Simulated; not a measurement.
Debugging energies of removing a hydrogen of B2ClH3OS, SMILES BSB(O)Cl (unnamed code through its Python package).

Notebook, run cell by cell (the value of a cell's last expression is shown):

In [1]:
```python
import dft as az
```

In [2]:
```python
def energy_of(molecule, charge=0, unpaired=0):
    calc = (
        molecule.calculation()
        .basis(gaussian="def2-SVPD")
        .functional("R2SCAN0")
    )
    if charge:
        calc = calc.charge(charge)
    if unpaired:
        calc = calc.spin("collinear", total=unpaired)
    report = calc.run(threads=1, pin="off").report
    if report["published_state_doubts"]:
        print("  doubts:", report["published_state_doubts"])
    return report["free_energy_ev"]
```

In [3]:
```python
GEOMETRY = """
B    -0.66870   -0.02740    1.43840
S    -0.28000    1.49140    0.34520
B     0.61130    0.41600   -0.90550
O     0.00950   -0.14140   -2.03920
Cl    2.45130    0.09790   -0.69880
H     0.01160   -0.30270    2.29180
H    -1.69140   -0.57630    1.23620
H    -0.66870   -0.02740    1.43840
"""

def without(molecule, index):
    rest = az.Crystal.molecule()
    for i, site in enumerate(molecule.cartesian_sites):
        if i != index:
            rest = rest.atom(site.symbol, site.position_ang)
    return rest
```

In [4]:
```python
system = az.Crystal.molecule()
for line in GEOMETRY.strip().splitlines():
    symbol, *xyz = line.split()
    system = system.atom(symbol, [float(v) for v in xyz])

whole = energy_of(system, 0)
hydrogen = energy_of(az.Crystal.molecule().atom("H", (0, 0, 0)), 0, 1)
print(f"E(molecule) = {whole:.5f} eV, E(H) = {hydrogen:.5f} eV")
for index in [6, 7]:
    radical = energy_of(without(system, index), 0, 1)
    print(f"H{index}: homolysis {96.485332 * (radical + hydrogen - whole):.1f} kJ/mol")
```
```text
Traceback (most recent call last):
  File "<cell 4>", line 6, in <module>
    whole = energy_of(system, 0)
  File "<cell 2>", line 11, in energy_of
    report = calc.run(threads=1, pin="off").report
             ~~~~~~~~^^^^^^^^^^^^^^^^^^^^^^
  ...
dft.GaussianBasisError: two nuclei lie on one point
```

Find the fault and give the corrected session.

The correction:

```diff
--- before
+++ after
@@
 H    -1.69140   -0.57630    1.23620
-H    -0.66870   -0.02740    1.43840
+H    -0.35150   -1.01460   -1.72390
 """
```

The cells in order, each with its output:

(earlier cells as before)

```python
GEOMETRY = """
B    -0.66870   -0.02740    1.43840
S    -0.28000    1.49140    0.34520
B     0.61130    0.41600   -0.90550
O     0.00950   -0.14140   -2.03920
Cl    2.45130    0.09790   -0.69880
H     0.01160   -0.30270    2.29180
H    -1.69140   -0.57630    1.23620
H    -0.35150   -1.01460   -1.72390
"""

def without(molecule, index):
    rest = az.Crystal.molecule()
    for i, site in enumerate(molecule.cartesian_sites):
        if i != index:
            rest = rest.atom(site.symbol, site.position_ang)
    return rest
```

```python
system = az.Crystal.molecule()
for line in GEOMETRY.strip().splitlines():
    symbol, *xyz = line.split()
    system = system.atom(symbol, [float(v) for v in xyz])

whole = energy_of(system, 0)
hydrogen = energy_of(az.Crystal.molecule().atom("H", (0, 0, 0)), 0, 1)
print(f"E(molecule) = {whole:.5f} eV, E(H) = {hydrogen:.5f} eV")
for index in [6, 7]:
    radical = energy_of(without(system, index), 0, 1)
    print(f"H{index}: homolysis {96.485332 * (radical + hydrogen - whole):.1f} kJ/mol")
```

    E(molecule) = -26794.90542 eV, E(H) = -13.58464 eV
    H6: homolysis 428.7 kJ/mol
    H7: homolysis 422.9 kJ/mol

Notes:
- Total energies depend on the basis set; only differences at equal settings carry meaning.
- The geometry is a force-field or estimated start, not a minimum of this method, and the basis set is short of its limit. All parts are taken at fixed geometry, without zero-point energy.
- Run time: 50 s on 1 thread of Arm Neoverse V2, on a shared host, peak memory 0.52 GiB.
